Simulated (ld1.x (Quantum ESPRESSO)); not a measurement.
# Pseudopotential generation for scandium: ultrasoft, LDA (PW92)

Aim: build the potential from the settings below, then test how well it stands in for the atom: other configurations, scattering, ghost states and the plane-wave cutoff that it needs.

The numbers are computed with ld1.x (Quantum ESPRESSO) 7.5 (LDA (PW92), scalar-relativistic, spin-unpolarised reference atom).

### Step 1. Settings

The settings as typed:

```
element                 : scandium (Sc, Z = 21)
type                    : ultrasoft
frozen core             : [Ne] 3s2
valence charge          : 9
reference configuration : 3p6 3d1 4s1 4p0 (charge +1)
partial waves           : 4s (bound): rcut 2.05, rcutus 2.75 bohr; 4s channel at 0.75 Ry: rcut 2.05, rcutus 2.75 bohr; 3p (bound): rcut 1.80, rcutus 2.20 bohr; 4p (bound, empty): rcut 1.80, rcutus 2.20 bohr; 3d (bound): rcut 1.40, rcutus 1.70 bohr; 3d channel at -0.3 Ry: rcut 1.40, rcutus 1.70 bohr
local potential         : all-electron potential smoothed inside 1.70 bohr (lloc = -1)
core correction         : not asked for
augmentation charge     : PSQ, inside the norm-conserving radii
```

The outer shells as boxes (Hund's rule for the drawing; the calculation is spin-unpolarised):

```
[Ne] core
3s [↑↓]
3p [↑↓][↑↓][↑↓]
3d [↑ ][  ][  ][  ][  ]
4s [↑ ]
4p [  ][  ][  ]
```

### Step 2. Generation

The input, Sc.in:

```
 &input
   title='Sc', zed=21., rel=1, dft='PW', iswitch=3,
   config='[Ar] 3d1 4s1 4p0',
   nld=3, rlderiv=3.00, eminld=-5.0, emaxld=5.0, deld=0.02
 /
 &inputp
   pseudotype=3, tm=.true., lloc=-1, rcloc=1.70,
   nlcc=.false.,
   which_augfun='PSQ', rmatch_augfun_nc=.true.,
   file_pseudopw='Sc.UPF', file_wfcaegen='ae.wfc', file_wfcncgen='nc.wfc', file_beta='beta', file_chi='chi', file_wfcusgen='us.wfc'
 /
6
4S  1  0   1.00   0.00  2.05  2.75  0.0
4S  1  0   0.00   0.75  2.05  2.75  0.0
3P  2  1   6.00   0.00  1.80  2.20  0.0
4P  3  1   0.00   0.00  1.80  2.20  0.0
3D  3  2   1.00   0.00  1.40  1.70  0.0
3D  3  2   0.00  -0.30  1.40  1.70  0.0
 &test
   configts(1)='3p6 3d1 4s1 4p0'
 /
```

Launch:

```sh
$ ld1.x < Sc.in > Sc.out
```

What the program wrote to Sc.out (without the banner and most projector matrices):

```text
     Program LD1 v.7.5
     --------------------------- All-electron run ----------------------------

     Sc
     scalar relativistic calculation

     atomic number is 21.00
     dft =PW   lsd =0 sic =0 latt =0  beta=0.20 tr2=1.0E-14
     Exchange-correlation= PW
                           (   1   4   0   0   0   0   0)
     mesh =1173 r(mesh) = 100.03074 a.u. xmin = -7.00 dx = 0.01250
     1 Ry =  13.60569312 eV, c = 137.03599908

     n l     nl                  e(Ry)          e(Ha)          e(eV)
     1 0     1S 1( 2.00)      -322.8315      -161.4157     -4392.3458
     2 0     2S 1( 2.00)       -35.2825       -17.6413      -480.0434
     2 1     2P 1( 6.00)       -29.0411       -14.5205      -395.1237
     3 0     3S 1( 2.00)        -4.5418        -2.2709       -61.7950
     3 1     3P 1( 6.00)        -2.9869        -1.4935       -40.6389
     3 2     3D 1( 1.00)        -0.7518        -0.3759       -10.2293
     4 0     4S 1( 1.00)        -0.7315        -0.3658        -9.9532
     4 1     4P 1( 0.00)        -0.4756        -0.2378        -6.4712

     final scf error:  9.9E-15 reached in  32 iterations

     Etot =   -1524.120473 Ry,    -762.060237 Ha,  -20736.715438 eV

     Ekin =    1534.809327 Ry,     767.404663 Ha,   20882.144704 eV
     Encl =   -3614.089139 Ry,   -1807.044570 Ha,  -49172.187747 eV
     Eh   =     629.021969 Ry,     314.510984 Ha,    8558.279872 eV
     Exc  =     -73.862629 Ry,     -36.931315 Ha,   -1004.952267 eV

     normalization and overlap integrals

     s(1S/1S) =  1.000000  <r> =   0.0732  <r2> =    0.0072  r(max) =   0.0476
     s(2S/2S) =  1.000000  <r> =   0.3446  <r2> =    0.1405  r(max) =   0.2845
     s(2P/2P) =  1.000000  <r> =   0.3082  <r2> =    0.1174  r(max) =   0.2329
     s(3S/3S) =  1.000000  <r> =   1.0767  <r2> =    1.3391  r(max) =   0.9213
     s(3P/3P) =  1.000000  <r> =   1.1688  <r2> =    1.6122  r(max) =   0.9685
     s(3D/3D) =  1.000000  <r> =   1.6978  <r2> =    3.7758  r(max) =   1.0838
     s(4S/4S) =  1.000000  <r> =   3.3337  <r2> =   12.6175  r(max) =   2.9095
     s(4P/4P) =  1.000000  <r> =   4.0740  <r2> =   18.9035  r(max) =   3.5095

     ------------------------ End of All-electron run ------------------------

     --------------------- Generating US pseudopotential ---------------------

      Generating local potential from pseudized AE potential:
      Matching radius rcloc =   1.7000

      Local pseudo, rcloc= 1.700 Estimated cut-off energy=     8.26 Ry
      Wfc-us  4S rcutus= 2.733  Estimated cut-off energy=     5.81 Ry
      Wfc-us  4S rcutus= 2.733  Estimated cut-off energy=     8.45 Ry
      Wfc-us  3P rcutus= 2.183  Estimated cut-off energy=    18.03 Ry
      Wfc-us  4P rcutus= 2.183  Estimated cut-off energy=    34.41 Ry
      Wfc-us  3D rcutus= 1.700  Estimated cut-off energy=    39.35 Ry
      Wfc-us  3D rcutus= 1.700  Estimated cut-off energy=    41.47 Ry

     Q pseudized with Bessel functions
     Expected ecutrho=     218.5665 due to l1=  2   l2=  2

     ------------------- End of pseudopotential generation -------------------

     [... the all-electron block is printed once more ...]


     Computing logarithmic derivative in   3.00191
     Computing logarithmic derivative in   3.00191
     Computing the partial wave expansion
     R is outside the sphere for l=    0 j= 0.00
     R is outside the sphere for l=    0 j= 0.00
     R is outside the sphere for l=    1 j= 0.00
     R is outside the sphere for l=    1 j= 0.00
     R is outside the sphere for l=    2 j= 0.00
     R is outside the sphere for l=    2 j= 0.00

     ---------------------- Testing the pseudopotential ----------------------

     Sc
     scalar relativistic calculation

     atomic number is 21.00   valence charge is  9.00
     dft =PW   lsd =0 sic =0 latt =0  beta=0.20 tr2=1.0E-14
     mesh =1173 r(mesh) = 100.03074 xmin = -7.00 dx = 0.01250

     n l     nl             e AE (Ry)        e PS (Ry)    De AE-PS (Ry)
     2 1     3P   1( 6.00)       -2.98691       -2.98691       -0.00000
     3 2     3D   1( 1.00)       -0.75184       -0.75184        0.00000
     1 0     4S   1( 1.00)       -0.73155       -0.73155        0.00000
     3 1     4P   1( 0.00)       -0.47563       -0.47563       -0.00000

     eps = 9.0E-16  iter =  3

     Etot =   -1524.120473 Ry,    -762.060237 Ha,  -20736.715438 eV
     Etotps =   -58.491580 Ry,     -29.245790 Ha,    -795.818483 eV

     Ekin =      13.339866 Ry,       6.669933 Ha,     181.498122 eV
     Encl =    -117.186194 Ry,     -58.593097 Ha,   -1594.399397 eV
     Ehrt =      41.578741 Ry,      20.789371 Ha,     565.707596 eV
     Ecxc =      -8.024255 Ry,      -4.012127 Ha,    -109.175545 eV
     Epseu=      11.800262 Ry,       5.900131 Ha,     160.550742 eV

     ---------------------- End of pseudopotential test ----------------------
```

Run time: 1.7 s. Hardware: 1 thread of AMD EPYC 9R45, shared host. This counts the later configuration tests of the new file too.

All-electron and pseudo partial waves u(r) = r·R(r), from the program's wave files:

```
r (bohr)   3d AE   3d PS    4p AE    4p PS
   0.138  0.0527  0.0043  -0.1320   0.0419
   0.275  0.2073  0.0321  -0.1012   0.1559
   0.413  0.3829  0.0990   0.0300   0.3144
   0.550  0.5290  0.2052   0.1508   0.4760
   0.688  0.6340  0.3388   0.2242   0.6034
   0.825  0.6984  0.4753   0.2469   0.6652
   0.963  0.7304  0.5925   0.2295   0.6493
   1.100  0.7383  0.6713   0.1847   0.5616
   1.238  0.7295  0.7072   0.1226   0.4213
   1.375  0.7097  0.7064   0.0522   0.2585
   1.513  0.6825  0.6830  -0.0217   0.0983
   1.650  0.6512  0.6513  -0.0942  -0.0381
   1.788  0.6174  0.6174  -0.1638  -0.1453
   1.925  0.5827  0.5827  -0.2281  -0.2247
   2.062  0.5480  0.5480  -0.2865  -0.2864
   2.200  0.5135  0.5135  -0.3391  -0.3391
   2.338  0.4801  0.4801  -0.3852  -0.3852
   2.475  0.4481  0.4481  -0.4248  -0.4248
   2.613  0.4174  0.4174  -0.4584  -0.4584
   2.750  0.3883  0.3883  -0.4860  -0.4860
   2.888  0.3606  0.3606  -0.5083  -0.5083
   3.025  0.3345  0.3345  -0.5254  -0.5254
   3.162  0.3099  0.3099  -0.5377  -0.5377
   3.300  0.2866  0.2866  -0.5457  -0.5457
   3.438  0.2648  0.2648  -0.5497  -0.5497
   3.575  0.2444  0.2444  -0.5502  -0.5502
```

### Step 3. Transferability test

The input, Sc.test.in:

```
 &input
   title='Sc', zed=21., rel=1, dft='PW', iswitch=2,
   config='[Ar] 3d1 4s1 4p0'
 /
 &test
   file_pseudo='Sc.UPF', nconf=10,
   configts(1)='3p6 3d1 4s1 4p0',
   configts(2)='3p6 3d1 4s2 4p0',
   configts(3)='3p6 3d1 4s0 4p0',
   configts(4)='3p6 3d0 4s0 4p0',
   configts(5)='3p6 3d1 4s1.5 4p0',
   configts(6)='3p6 3d0 4s2 4p1',
   configts(7)='3p6 3d1.5 4s1.5 4p0',
   configts(8)='3p6 3d2 4s1 4p0',
   configts(9)='3p6 3d1 4s1 4p0', lsdts(9)=1,
   configts(10)='3p6 3d1 4s2 4p0', lsdts(10)=1
 /
```

Launch:

```sh
$ ld1.x < Sc.test.in > Sc.test.out
```

Sc.test.out, the pseudopotential blocks:

```text
     ---------------------- Testing the pseudopotential ----------------------

     Sc
     scalar relativistic calculation

     atomic number is 21.00   valence charge is  9.00
     dft =PW   lsd =0 sic =0 latt =0  beta=0.20 tr2=1.0E-14
     mesh =1173 r(mesh) = 100.03074 xmin = -7.00 dx = 0.01250

     n l     nl             e AE (Ry)        e PS (Ry)    De AE-PS (Ry)
     2 1     3P   1( 6.00)       -2.98691       -2.98691       -0.00000
     3 2     3D   1( 1.00)       -0.75184       -0.75184        0.00000
     1 0     4S   1( 1.00)       -0.73155       -0.73155        0.00000
     3 1     4P   1( 0.00)       -0.47563       -0.47563       -0.00000

     eps = 9.0E-16  iter =  3

     Etot =   -1524.120473 Ry,    -762.060237 Ha,  -20736.715438 eV
     Etotps =   -58.491580 Ry,     -29.245790 Ha,    -795.818483 eV

     Ekin =      13.339866 Ry,       6.669933 Ha,     181.498122 eV
     Encl =    -117.186194 Ry,     -58.593097 Ha,   -1594.399397 eV
     Ehrt =      41.578741 Ry,      20.789371 Ha,     565.707596 eV
     Ecxc =      -8.024255 Ry,      -4.012127 Ha,    -109.175545 eV
     Epseu=      11.800262 Ry,       5.900131 Ha,     160.550742 eV

     ---------------------- End of pseudopotential test ----------------------
```

9 tests gave no usable energy difference (3p6 3d1 4s2 4p0; 3p6 3d1 4s0 4p0; 3p6 3d0 4s0 4p0; 3p6 3d1 4s1.5 4p0; others); the test run stopped with "negative rho".

### Step 4. Logarithmic derivatives

Taken from the files of the generation run. The phase is arctan(r·u′/u) with u = r·R, unwrapped, with energies in Ry. A pole is an energy at which the radial function vanishes at the test radius. The pseudo phase is shifted by a multiple of π to meet the all-electron one at the reference energy. Levels narrower than the energy grid can be missing from the poles. Left out: p, where the overlap operator is not positive , so their phases aren't trusted. The last column is the largest difference on the grid between −1 and +1 Ry.

| channel | radius (bohr) | reference (Ry) | poles AE | poles PS | window around the reference with phases within 0.05 rad (Ry) | largest difference near zero (rad) |
| --- | --- | --- | --- | --- | --- | --- |
| s | 3.00 | -0.73 | -4.53, 0.97 | -1.91, 0.96 | -1.9 to 3.1 | 0.000 |
| d | 3.00 | -0.75 | -0.55, 2.95 | -0.55, 3.00 | below 4.6 | 0.006 |

Phases (rad) along the scan:

```
E (Ry)    d AE    d PS    s AE    s PS
 -5.00   1.414   1.414   1.392   1.400
 -4.48   1.404   1.404  -1.700   1.387
 -3.96   1.392   1.392  -1.764   1.370
 -3.44   1.377   1.377  -1.789   1.348
 -2.92   1.356   1.356  -1.821   1.317
 -2.40   1.327   1.327  -1.870   1.268
 -1.88   1.279   1.279  -1.956  -1.935
 -1.36   1.169   1.169  -2.156  -2.156
 -0.84  -0.203  -0.203  -2.934  -2.934
 -0.32  -1.747  -1.747  -4.207  -4.208
  0.20  -1.991  -1.991  -4.547  -4.547
  0.72  -2.580  -2.578  -4.674  -4.674
  1.24  -4.010  -4.004  -4.749  -4.749
  1.76  -4.464  -4.460  -4.811  -4.812
  2.28  -4.614  -4.610  -4.880  -4.884
  2.80  -4.694  -4.689  -4.982  -5.000
  3.32  -4.755  -4.746  -5.211  -5.325
  3.84  -4.813  -4.799  -6.099  -6.808
  4.36  -4.890  -4.860  -7.285  -7.540
  4.88  -5.034  -4.952  -7.584  -7.713
```

### Step 5. Cutoff and ghost test in a Bessel basis

This step uses the generator's waves and projectors in a separate script. Basis: spherical Bessel functions vanishing at 20 bohr, q² up to the cutoff; potential fixed at the reference.

No cutoffs are read. The overlap operator is not positive in p (lowest eigenvalue -0.963), so the test is not defined there. Ghost test: ghost state, bound below the all-electron valence or empty levels of the same l: s at -26.0 eV (p not tested).

### Step 6. Results

| quantity | value |
| --- | --- |
| cutoffs | not determined |
| bound ghosts | s at -26.03 eV |
| configuration tests | no usable energy difference |
| largest phase difference near zero energy, channels read | 0.006 rad |
| lowest eigenvalue of the overlap (Bessel basis) | -0.963 (p) |
| density cutoff estimated by the generator | 219 Ry |

In words: A bound ghost (s) makes it unfit for use: electrons can fall into a state that the atom doesn't have. The overlap operator is not positive definite in p, so a plane-wave run would break down once the basis is large enough. The test run broke off, so later configurations gave nothing; no test gave an energy difference. No cutoffs are read. Near zero energy the phases of the channels with partial waves that could be evaluated agree within 0.006 rad. All of this concerns the isolated atom, not yet a solid.
